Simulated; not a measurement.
**6 H2O + 1 Li + 1 Cl in a periodic box: molecular dynamics**

Aim: see how the packed molecules move, order and perhaps react. The start is relaxed first. Runs: 300 steps of 0.75 fs under a Langevin thermostat at 700 K; 400 steps of 0.5 fs under a Langevin thermostat at 700 K. The molecules were packed at random to 1.116 g/cm³.

All numbers below are computed with an electronic-structure code (DFT PBE+D3(BJ), plane waves, PAW, scalar-relativistic, no spin polarisation).

### 1 The starting structure

The cell holds 20 atoms (ClH12LiO6): a = 6.073 Å, b = 6.073 Å, c = 6.073 Å, α = 90.00°, β = 90.00°, γ = 90.00°.

The coordinates stand in the first input below.

### 2 Relaxing the start

input.yaml reads:

```yaml
accuracy: low
crystal:
  lattice:
    - [6.073178, 0.0, 0.0]
    - [0.0, 6.073178, 0.0]
    - [0.0, 0.0, 6.073178]
  atoms:
    - { symbol: O, position: [0.606836, 0.4957214, 0.0875462] }
    - { symbol: H, position: [0.6501014, 0.5928771, -0.0312962] }
    - { symbol: H, position: [0.5828057, 0.3553298, 0.0158009] }
    - { symbol: O, position: [0.9511102, 0.0606499, 0.3407726] }
    - { symbol: H, position: [0.8030828, 0.119984, 0.3393618] }
    - { symbol: H, position: [0.9564102, -0.0328992, 0.2117179] }
    - { symbol: O, position: [0.3260075, 0.1379451, 0.2237111] }
    - { symbol: H, position: [0.3258806, 0.2626846, 0.1243397] }
    - { symbol: H, position: [0.3415969, 0.0118467, 0.1273223] }
    - { symbol: O, position: [0.9685533, 0.3282137, 0.7919222] }
    - { symbol: H, position: [0.8746035, 0.4558955, 0.8093992] }
    - { symbol: H, position: [0.9554248, 0.2915306, 0.6372722] }
    - { symbol: O, position: [0.4086726, 0.1760579, 0.6565443] }
    - { symbol: H, position: [0.4471122, 0.2905521, 0.5523901] }
    - { symbol: H, position: [0.375681, 0.0498854, 0.5647473] }
    - { symbol: O, position: [0.7072098, 0.8292312, 0.6720397] }
    - { symbol: H, position: [0.7601041, 0.6790064, 0.6803676] }
    - { symbol: H, position: [0.5803879, 0.8201994, 0.5757627] }
    - { symbol: Li, position: [0.1830684, 0.6489092, 0.4865486] }
    - { symbol: Cl, position: [0.0719712, 0.9116922, 0.8564776] }
basis:
  ecutwfc: 420.0
kpoints:
  mp_grid: { grid: [1, 1, 1] }
hamiltonian:
  xc: pbe
  dispersion: d3bj
scf:
  occupations: { method: fermi_dirac, width: 0.05 }
  lower_state_search: "off"
relax:
  f_tol: 0.3
  max_steps: 15
  adjacent_minimum: "off"
```

Launch:

```
$ dft run input.yaml --threads 1 --pin off --max-ram 3072MiB --backend cpu --events-out ev --progress --plain --runs-dir out
```

The program printed (excerpt; [...] marks lines left out):

```text
Warning: RAYON_NUM_THREADS=1 ignored (pool sized by the plan → 1); use --threads N
[...]
Pseudopotentials: kind: paw
Pseudopotential: O, paw, valence charge 6, recommended cutoff 420 eV (normal), O.paw
Pseudopotential: H, paw, valence charge 1, recommended cutoff 420 eV (normal), H.paw
Pseudopotential: Li, paw, valence charge 3, recommended cutoff 420 eV (normal), Li.paw
Pseudopotential: Cl, paw, valence charge 7, recommended cutoff 420 eV (normal), Cl.paw
Functional definition: PBE
[...]
Crystal: 20 atoms, lattice volume = 224.000 Å³
Basis set: ecut = 420 eV, 4385 PW (Γ), exchange–correlation on 90×90×90 points (8 copies of the dense FFT grid, shifted against one another)
[...]
Space group: P1 (ITA 1), of the structure as read, at distance tolerance 6.1e-5 Å
k-points: 1
[...]
SCF iter   1: F=—  HF=-4879.902864 eV  |F-HF|=—  |Δ(HF+E_count)|=         —  Δρ=5.77e-3  dr2=9.87e-2  ethr=1.77e-3  ⟨swp⟩=6.0  Hψ=226  notcnv=0  defer=7
[...]
relax step   1: F+E_penalty+E_count = -4879.86792075 eV  Δ(F+E_penalty+E_count) = +0.000e0 eV  max|allowed force component| = 2.121e0 eV/Å  Δτ_max = 0.0000 Å  (6 SCF iters, dr2 threshold 1.00e-4 eV, accepted)
[...]
relax step   5: F+E_penalty+E_count = -4883.39960523 eV  Δ(F+E_penalty+E_count) = -6.273e-1 eV  max|allowed force component| = 3.120e0 eV/Å  Δτ_max = 0.1949 Å  (6 SCF iters, dr2 threshold 1.00e-4 eV, accepted)
[...]
relax step   6: F+E_penalty+E_count = -4884.11162430 eV  Δ(F+E_penalty+E_count) = -7.120e-1 eV  max|allowed force component| = 2.089e0 eV/Å  Δτ_max = 0.1967 Å  (7 SCF iters, dr2 threshold 1.00e-4 eV, accepted)
```

### 3 The log goes on: start relaxed

Output, continued:

```text
preconditioner: auto → Resta (q_TF=auto, 2.178 Å⁻¹)  ε∞=2.3  [insulator: Δε(μ)=3.832 eV  Ē_g=16.442 eV  σ=0.050 eV  W_gap=1.00  n_scr=32 (ndim 8)  ℏωp=18.6 eV  f_vac=0.216  D(μ)=0.00/eV (n_scr^D=0)  ε∞_Penn≈2.3]
relax step   7: F+E_penalty+E_count = -4884.55781667 eV  Δ(F+E_penalty+E_count) = -4.462e-1 eV  max|allowed force component| = 1.201e0 eV/Å  Δτ_max = 0.1979 Å  (7 SCF iters, dr2 threshold 1.00e-4 eV, accepted)
preconditioner: auto → Resta (q_TF=auto, 2.178 Å⁻¹)  ε∞=2.3  [insulator: Δε(μ)=4.070 eV  Ē_g=16.528 eV  σ=0.050 eV  W_gap=1.00  n_scr=32 (ndim 8)  ℏωp=18.6 eV  f_vac=0.223  D(μ)=0.00/eV (n_scr^D=0)  ε∞_Penn≈2.3]
relax step   8: F+E_penalty+E_count = -4884.86030901 eV  Δ(F+E_penalty+E_count) = -3.025e-1 eV  max|allowed force component| = 1.494e0 eV/Å  Δτ_max = 0.1934 Å  (6 SCF iters, dr2 threshold 1.00e-4 eV, accepted)
preconditioner: auto → Resta (q_TF=auto, 2.178 Å⁻¹)  ε∞=2.3  [insulator: Δε(μ)=4.289 eV  Ē_g=16.595 eV  σ=0.050 eV  W_gap=1.00  n_scr=32 (ndim 8)  ℏωp=18.6 eV  f_vac=0.221  D(μ)=0.00/eV (n_scr^D=0)  ε∞_Penn≈2.3]
relax step   9: F+E_penalty+E_count = -4885.12974205 eV  Δ(F+E_penalty+E_count) = -2.694e-1 eV  max|allowed force component| = 1.289e0 eV/Å  Δτ_max = 0.2000 Å  (6 SCF iters, dr2 threshold 1.00e-4 eV, accepted)
preconditioner: auto → Resta (q_TF=auto, 2.178 Å⁻¹)  ε∞=2.2  [insulator: Δε(μ)=4.462 eV  Ē_g=16.680 eV  σ=0.050 eV  W_gap=1.00  n_scr=32 (ndim 8)  ℏωp=18.6 eV  f_vac=0.229  D(μ)=0.00/eV (n_scr^D=0)  ε∞_Penn≈2.2]
relax step  10: F+E_penalty+E_count = -4885.42779431 eV  Δ(F+E_penalty+E_count) = -2.981e-1 eV  max|allowed force component| = 1.249e0 eV/Å  Δτ_max = 0.1961 Å  (6 SCF iters, dr2 threshold 1.00e-4 eV, accepted)
preconditioner: auto → Resta (q_TF=auto, 2.178 Å⁻¹)  ε∞=2.2  [insulator: Δε(μ)=4.548 eV  Ē_g=16.763 eV  σ=0.050 eV  W_gap=1.00  n_scr=32 (ndim 8)  ℏωp=18.6 eV  f_vac=0.233  D(μ)=0.00/eV (n_scr^D=0)  ε∞_Penn≈2.2]
relax step  11: F+E_penalty+E_count = -4885.68144086 eV  Δ(F+E_penalty+E_count) = -2.536e-1 eV  max|allowed force component| = 9.875e-1 eV/Å  Δτ_max = 0.1970 Å  (6 SCF iters, dr2 threshold 1.00e-4 eV, accepted)
preconditioner: auto → Resta (q_TF=auto, 2.178 Å⁻¹)  ε∞=2.2  [insulator: Δε(μ)=4.548 eV  Ē_g=16.830 eV  σ=0.050 eV  W_gap=1.00  n_scr=32 (ndim 8)  ℏωp=18.6 eV  f_vac=0.235  D(μ)=0.00/eV (n_scr^D=0)  ε∞_Penn≈2.2]
relax step  12: F+E_penalty+E_count = -4885.89626991 eV  Δ(F+E_penalty+E_count) = -2.148e-1 eV  max|allowed force component| = 6.256e-1 eV/Å  Δτ_max = 0.1958 Å  (6 SCF iters, dr2 threshold 1.00e-4 eV, accepted)
preconditioner: auto → Resta (q_TF=auto, 2.178 Å⁻¹)  ε∞=2.2  [insulator: Δε(μ)=4.536 eV  Ē_g=16.887 eV  σ=0.050 eV  W_gap=1.00  n_scr=32 (ndim 8)  ℏωp=18.6 eV  f_vac=0.242  D(μ)=0.00/eV (n_scr^D=0)  ε∞_Penn≈2.2]
relax step  13: F+E_penalty+E_count = -4886.09202890 eV  Δ(F+E_penalty+E_count) = -1.958e-1 eV  max|allowed force component| = 4.443e-1 eV/Å  Δτ_max = 0.2000 Å  (6 SCF iters, dr2 threshold 1.00e-4 eV, accepted)
preconditioner: auto → Resta (q_TF=auto, 2.178 Å⁻¹)  ε∞=2.2  [insulator: Δε(μ)=4.455 eV  Ē_g=16.894 eV  σ=0.050 eV  W_gap=1.00  n_scr=32 (ndim 8)  ℏωp=18.6 eV  f_vac=0.244  D(μ)=0.00/eV (n_scr^D=0)  ε∞_Penn≈2.2]
relax step  14: F+E_penalty+E_count = -4886.19189819 eV  Δ(F+E_penalty+E_count) = -9.987e-2 eV  max|allowed force component| = 4.657e-1 eV/Å  Δτ_max = 0.1948 Å  (8 SCF iters, accepted)
preconditioner: auto → Resta (q_TF=auto, 2.178 Å⁻¹)  ε∞=2.2  [insulator: Δε(μ)=4.532 eV  Ē_g=16.913 eV  σ=0.050 eV  W_gap=1.00  n_scr=32 (ndim 8)  ℏωp=18.6 eV  f_vac=0.242  D(μ)=0.00/eV (n_scr^D=0)  ε∞_Penn≈2.2]
relax step  15: F+E_penalty+E_count = -4886.27618221 eV  Δ(F+E_penalty+E_count) = -8.428e-2 eV  max|allowed force component| = 2.320e-1 eV/Å  Δτ_max = 0.2000 Å  (8 SCF iters, accepted)
Free energy (F): -4886.276182 eV
Harris-Foulkes:  -4886.276182 eV  (|F-HF|=3.00e-8)
Internal energy: -4886.276182 eV  (E = F + TS)
E sigma→0 (E₀):  -4886.276182 eV
Fermi energy:    0.136331 eV
--- Per-component energies (eV) ---
  E_band       = -586.174646
[...]
  E_kinetic    = 1399.266008
  E_local      = -4215.559651  (includes V_loc(G=0)·N_el)
  E_nonlocal   = 304.691399
  E_hartree    = 1497.609503
  E_xc         = -663.797483
  E_vxc        = -833.467944  (∫ρ·V_xc dr)
  E_paw        = -1639.028331  (= ΣΔE_a)
  E_vpaw       = -236.322190  (= ΣTr[D̂ρ^β])
  E_aug_tail   = 0.000728  (compensation charges beyond the density's cutoff)
  E_ewald      = -1568.569340
  E_disp       = -0.889013  (pairwise vdW)
  E_smearing   = -0.000000  (= −TS)
  E_closure    = -0.000000  (closes the sum)
  Σ components = -4886.276182   (vs F -4886.276182, Δ=0.00e0)
--- Forces (eV/Å), atoms counted from 1 ---
  atom   1  O     -0.22948334     0.14098068    -0.15586281
  atom   2  H      0.14688782    -0.18662054     0.15144900
  atom   3  H      0.12864738     0.06860906     0.01837294
  atom   4  O     -0.08715255     0.01490341    -0.23195762
  atom   5  H      0.15154198    -0.08944188     0.12813374
  atom   6  H     -0.09226165     0.05709810     0.18851419
  atom   7  O     -0.07318826     0.10182227    -0.04902501
  atom   8  H      0.07466742    -0.03903816     0.02088516
  atom   9  H      0.01353161     0.07191399     0.09595515
  atom  10  O     -0.05410824     0.00259613    -0.00612642
  atom  11  H      0.00946953     0.00025573    -0.03426568
  atom  12  H     -0.01781319     0.04769211    -0.02023418
  atom  13  O     -0.05571162    -0.17025369    -0.03586678
  atom  14  H     -0.01046639     0.02464486     0.18021749
  atom  15  H      0.07570976     0.13025721    -0.12827244
  atom  16  O      0.22048966    -0.01300480    -0.14259047
  atom  17  H     -0.04378398     0.06430152     0.00523908
  atom  18  H     -0.10217896    -0.14844010     0.06608664
  atom  19  Li    -0.06542877    -0.00846903    -0.02447292
  atom  20  Cl     0.01064769    -0.06980783    -0.02610551
  max |Σ_I F_I| component: 7.35e-5 eV/Å
--- Relaxed structure (15 steps of the walk, 15 accepted, 0 SCFs on fresh bases) ---
  F+E_penalty+E_count = -4886.27618221 eV   max|allowed force component| = 2.320e-1 eV/Å
  atoms:
    - { symbol: O, position: [0.7268454674648798, 0.5005840597246151, 0.02263655547908524] }
    - { symbol: H, position: [0.6430546728089324, 0.6258749437916504, -0.03562575488455899] }
    - { symbol: H, position: [0.6142758750776954, 0.3881418525894393, 0.053706524831655666] }
    - { symbol: O, position: [0.8525272993387609, 0.032883120645827844, 0.362689357953588] }
    - { symbol: H, position: [0.7383162151057114, 0.11407747615255358, 0.2824140257347026] }
    - { symbol: H, position: [0.9414501607698225, -0.03692476372511647, 0.24571814776488632] }
    - { symbol: O, position: [0.42580932771467256, 0.19058638076635873, 0.21133543973502744] }
    - { symbol: H, position: [0.3082988505677937, 0.2996762717204414, 0.20248355713307825] }
    - { symbol: H, position: [0.3627725925659927, 0.06136705328554341, 0.1271518512845713] }
    - { symbol: O, position: [0.9608789111812845, 0.4508595642468615, 0.6496568406008062] }
    - { symbol: H, position: [0.8844779382925942, 0.4490617933313355, 0.7959140851441479] }
    - { symbol: H, position: [0.9501335686903357, 0.30048687646979216, 0.5921254324307101] }
    - { symbol: O, position: [0.39310719895452273, 0.2533843292448286, 0.6727289527812348] }
    - { symbol: H, position: [0.41278109906897426, 0.2021051955203897, 0.5209186857330759] }
    - { symbol: H, position: [0.3239322678826348, 0.12809939304355852, 0.7509268370829725] }
    - { symbol: O, position: [0.5583620064378517, 0.6929008314982698, 0.5648759978899802] }
    - { symbol: H, position: [0.6828302898742977, 0.5883723467219044, 0.5628155542040708] }
    - { symbol: H, position: [0.6287446587767784, 0.8256227795663692, 0.5036422464852002] }
    - { symbol: Li, position: [0.27603836717274793, 0.5661415657454102, 0.6823072799398031] }
    - { symbol: Cl, position: [0.19198333225371703, 0.852011929659967, 0.954326182675962] }
```

Run time: 20 s. Hardware: 1 thread of Arm Neoverse V2, shared host; peak memory 0.34 GiB.

Step by step:

| step | energy from step 1 (eV/cell) | largest force component (eV/Å) |
| --- | --- | --- |
| 1 | 0.0000 | 2.1207 |
| 2 | -1.0922 | 1.5222 |
| 3 | -2.0673 | 1.6283 |
| 4 | -2.9043 | 2.0794 |
| 5 | -3.5317 | 3.1205 |
| 6 | -4.2437 | 2.0890 |
| 7 | -4.6899 | 1.2008 |
| 8 | -4.9924 | 1.4945 |
| 9 | -5.2618 | 1.2893 |
| 10 | -5.5599 | 1.2486 |
| 11 | -5.8135 | 0.9875 |
| 12 | -6.0283 | 0.6256 |
| 13 | -6.2241 | 0.4443 |
| 14 | -6.3240 | 0.4657 |
| 15 | -6.4083 | 0.2320 |

Step 1 is the start.


### 4 Run 1

300 steps of 0.75 fs under a Langevin thermostat at 700 K, from the relaxed start. H is given a mass of 2.014 u.

input.yaml reads:

```yaml
accuracy: low
crystal:
  lattice:
    - [6.073178, 0.0, 0.0]
    - [0.0, 6.073178, 0.0]
    - [0.0, 0.0, 6.073178]
  atoms:
    - { symbol: O, position: [0.72684547, 0.50058406, 0.02263656] }
    - { symbol: H, position: [0.64305467, 0.62587494, -0.03562575] }
    - { symbol: H, position: [0.61427588, 0.38814185, 0.05370652] }
    - { symbol: O, position: [0.8525273, 0.03288312, 0.36268936] }
    - { symbol: H, position: [0.73831622, 0.11407748, 0.28241403] }
    - { symbol: H, position: [0.94145016, -0.03692476, 0.24571815] }
    - { symbol: O, position: [0.42580933, 0.19058638, 0.21133544] }
    - { symbol: H, position: [0.30829885, 0.29967627, 0.20248356] }
    - { symbol: H, position: [0.36277259, 0.06136705, 0.12715185] }
    - { symbol: O, position: [0.96087891, 0.45085956, 0.64965684] }
    - { symbol: H, position: [0.88447794, 0.44906179, 0.79591409] }
    - { symbol: H, position: [0.95013357, 0.30048688, 0.59212543] }
    - { symbol: O, position: [0.3931072, 0.25338433, 0.67272895] }
    - { symbol: H, position: [0.4127811, 0.2021052, 0.52091869] }
    - { symbol: H, position: [0.32393227, 0.12809939, 0.75092684] }
    - { symbol: O, position: [0.55836201, 0.69290083, 0.564876] }
    - { symbol: H, position: [0.68283029, 0.58837235, 0.56281555] }
    - { symbol: H, position: [0.62874466, 0.82562278, 0.50364225] }
    - { symbol: Li, position: [0.27603837, 0.56614157, 0.68230728] }
    - { symbol: Cl, position: [0.19198333, 0.85201193, 0.95432618] }
basis:
  ecutwfc: 420.0
kpoints:
  mp_grid: { grid: [1, 1, 1] }
hamiltonian:
  xc: pbe
  dispersion: d3bj
scf:
  occupations: { method: fermi_dirac, width: 0.05 }
  lower_state_search: "off"
md:
  timestep: 0.75
  n_steps: 300
  ensemble: nvt_langevin
  temperature: 700.0
  initial_velocities: maxwell_boltzmann
  seed: 441991
  friction: 0.02
  masses: [{ species: H, mass: 2.014 }]
```

Launch:

```
$ dft run input.yaml --threads 1 --pin off --max-ram 3072MiB --backend cpu --events-out ev --progress --plain --runs-dir out
```

The program printed (excerpt; [...] marks lines left out):

```text
Warning: md: disabling space-group detection — thermal motion breaks the input geometry's symmetry, so no spatial operation reduces the k-mesh or symmetrises the density; time reversal is kept, so that k and −k are solved as one point where they differ and the mesh holds both, and exact [...]
Warning: RAYON_NUM_THREADS=1 ignored (pool sized by the plan → 1); use --threads N
[...]
[... 3 set-up lines as earlier in the session ...]
[...]
md step     4: t =     3.00 fs  T =   535.6 K  F+E_penalty+E_count = -4885.92948671 eV  E_kin = 1.384612 eV  (7 SCF iters)
[...]
md step     8: t =     6.00 fs  T =   540.5 K  F+E_penalty+E_count = -4885.85437987 eV  E_kin = 1.397298 eV  (6 SCF iters)
[...]
md step    12: t =     9.00 fs  T =   460.5 K  F+E_penalty+E_count = -4885.64303267 eV  E_kin = 1.190590 eV  (7 SCF iters)
[...]
md step    14: t =    10.50 fs  T =   412.9 K  F+E_penalty+E_count = -4885.57585730 eV  E_kin = 1.067375 eV  (7 SCF iters)
md step    15: t =    11.25 fs  T =   408.0 K  F+E_penalty+E_count = -4885.56743426 eV  E_kin = 1.054890 eV  (6 SCF iters)
```

### 5 More of the same log: dynamics from the start

Output, continued (excerpt; [...] marks lines left out):

```text
md step    16: t =    12.00 fs  T =   390.8 K  F+E_penalty+E_count = -4885.55327727 eV  E_kin = 1.010198 eV  (7 SCF iters)
[...]
md step    32: t =    24.00 fs  T =   542.7 K  F+E_penalty+E_count = -4885.24271494 eV  E_kin = 1.402994 eV  (6 SCF iters)
[...]
md step    48: t =    36.00 fs  T =   502.0 K  F+E_penalty+E_count = -4885.16585689 eV  E_kin = 1.297838 eV  (7 SCF iters)
[...]
  atom   3  H      0.61220358     0.77257025     0.04284516
  atom   4  O      0.42409721    -0.45093213    -0.42747072
  atom   5  H      0.45029024     0.03198398     1.43874184
  atom   6  H     -0.79117493     0.36041864    -0.96621113
  atom   7  O      1.90556323     3.21331058     1.71361663
  atom   8  H     -0.14761409    -2.36043930    -2.22810231
[...]
--- MD trajectory: 300 steps, t = 0.0 → 225.0 fs ---
  final state: T = 792.1 K   F+E_penalty+E_count = -4884.62037594 eV   E_kin = 2.047787 eV
```

Wall time 4.8 min (1 thread of Arm Neoverse V2, shared host); peak memory 0.4 GiB.

### 6 What the atoms did

The trajectory, every 16 steps (energies from step 0); msd is the mean square displacement from the start, the centre of mass held:

| time (fs) | T (K) | potential energy change (meV/atom) | msd H (Å²) | msd O (Å²) | msd Cl (Å²) | msd Li (Å²) |
| --- | --- | --- | --- | --- | --- | --- |
| 0.0 | 665 | 0.0 | 0.000 | 0.000 | 0.000 | 0.000 |
| 12.0 | 391 | 36.1 | 0.058 | 0.010 | 0.008 | 0.015 |
| 24.0 | 543 | 51.7 | 0.114 | 0.035 | 0.024 | 0.045 |
| 36.0 | 502 | 55.5 | 0.183 | 0.071 | 0.053 | 0.040 |
| 48.0 | 641 | 56.3 | 0.266 | 0.114 | 0.064 | 0.048 |
| 60.0 | 530 | 70.4 | 0.341 | 0.184 | 0.087 | 0.095 |
| 72.0 | 473 | 80.8 | 0.496 | 0.248 | 0.133 | 0.123 |
| 84.0 | 643 | 64.5 | 0.675 | 0.284 | 0.196 | 0.085 |
| 96.0 | 676 | 58.0 | 0.809 | 0.319 | 0.236 | 0.030 |
| 108.0 | 577 | 67.7 | 0.928 | 0.339 | 0.259 | 0.024 |
| 120.0 | 613 | 65.3 | 1.015 | 0.354 | 0.259 | 0.028 |
| 132.0 | 670 | 47.7 | 1.171 | 0.370 | 0.253 | 0.061 |
| 144.0 | 776 | 40.5 | 1.325 | 0.368 | 0.260 | 0.131 |
| 156.0 | 794 | 68.7 | 1.433 | 0.382 | 0.266 | 0.103 |
| 168.0 | 777 | 86.3 | 1.493 | 0.402 | 0.301 | 0.052 |
| 180.0 | 701 | 76.0 | 1.454 | 0.404 | 0.344 | 0.016 |
| 192.0 | 665 | 93.0 | 1.547 | 0.406 | 0.385 | 0.010 |
| 204.0 | 702 | 90.0 | 1.606 | 0.428 | 0.404 | 0.013 |
| 216.0 | 705 | 73.3 | 1.538 | 0.428 | 0.400 | 0.018 |
| 225.0 | 792 | 82.8 | 1.537 | 0.423 | 0.385 | 0.047 |

time (fs), T (K) and a bar:
```
      0.0        665 ###################
      9.8        430 
     19.5        522 ########
     29.2        569 ############
     39.0        576 ############
     48.8        634 #################
     58.5        590 #############
     68.2        495 #####
     78.0        559 ###########
     87.8        614 ###############
     97.5        641 #################
    107.2        554 ##########
    117.8        601 ##############
    127.5        630 #################
    137.2        695 ######################
    147.0        761 ###########################
    156.8        766 ############################
    166.5        666 ####################
    176.2        669 ####################
    186.0        676 ####################
    195.8        689 #####################
    205.5        780 #############################
    215.2        733 #########################
    225.0        792 ##############################
```

Pair distribution over the second half of the run:

| r (Å) | g H–H | g O–H | g O–O |
| --- | --- | --- | --- |
| 0.68 | 0.00 | 0.00 | 0.00 |
| 0.84 | 0.00 | 2.86 | 0.00 |
| 1.00 | 0.00 | 15.58 | 0.00 |
| 1.16 | 0.00 | 0.75 | 0.00 |
| 1.32 | 0.28 | 0.00 | 0.00 |
| 1.48 | 2.16 | 0.00 | 0.00 |
| 1.64 | 1.66 | 0.08 | 0.00 |
| 1.80 | 0.35 | 0.35 | 0.00 |
| 1.96 | 0.21 | 0.70 | 0.00 |
| 2.12 | 0.72 | 0.64 | 0.00 |
| 2.28 | 0.89 | 0.33 | 0.00 |
| 2.44 | 1.11 | 0.58 | 0.00 |
| 2.60 | 1.47 | 0.67 | 0.45 |
| 2.76 | 1.24 | 0.77 | 1.55 |
| 2.92 | 1.13 | 0.97 | 2.82 |

First peaks of g(r) (not always the tallest), and, where a minimum follows, the mean number of second-named atoms round a first-named one up to the next minimum:

| pair | peak (Å) | height | minimum (Å) | neighbours |
| --- | --- | --- | --- | --- |
| H–H | 1.56 | 2.4 | 1.88 | 1.1 |
| O–H | 1.00 | 15.6 | 1.32 | 2.0 |

Maxima of the velocity power spectrum (cm⁻¹, relative height; resolution about 300 cm⁻¹): 260 (100), 1190 (38), 2590 (32).

[end of part 1 of 2]
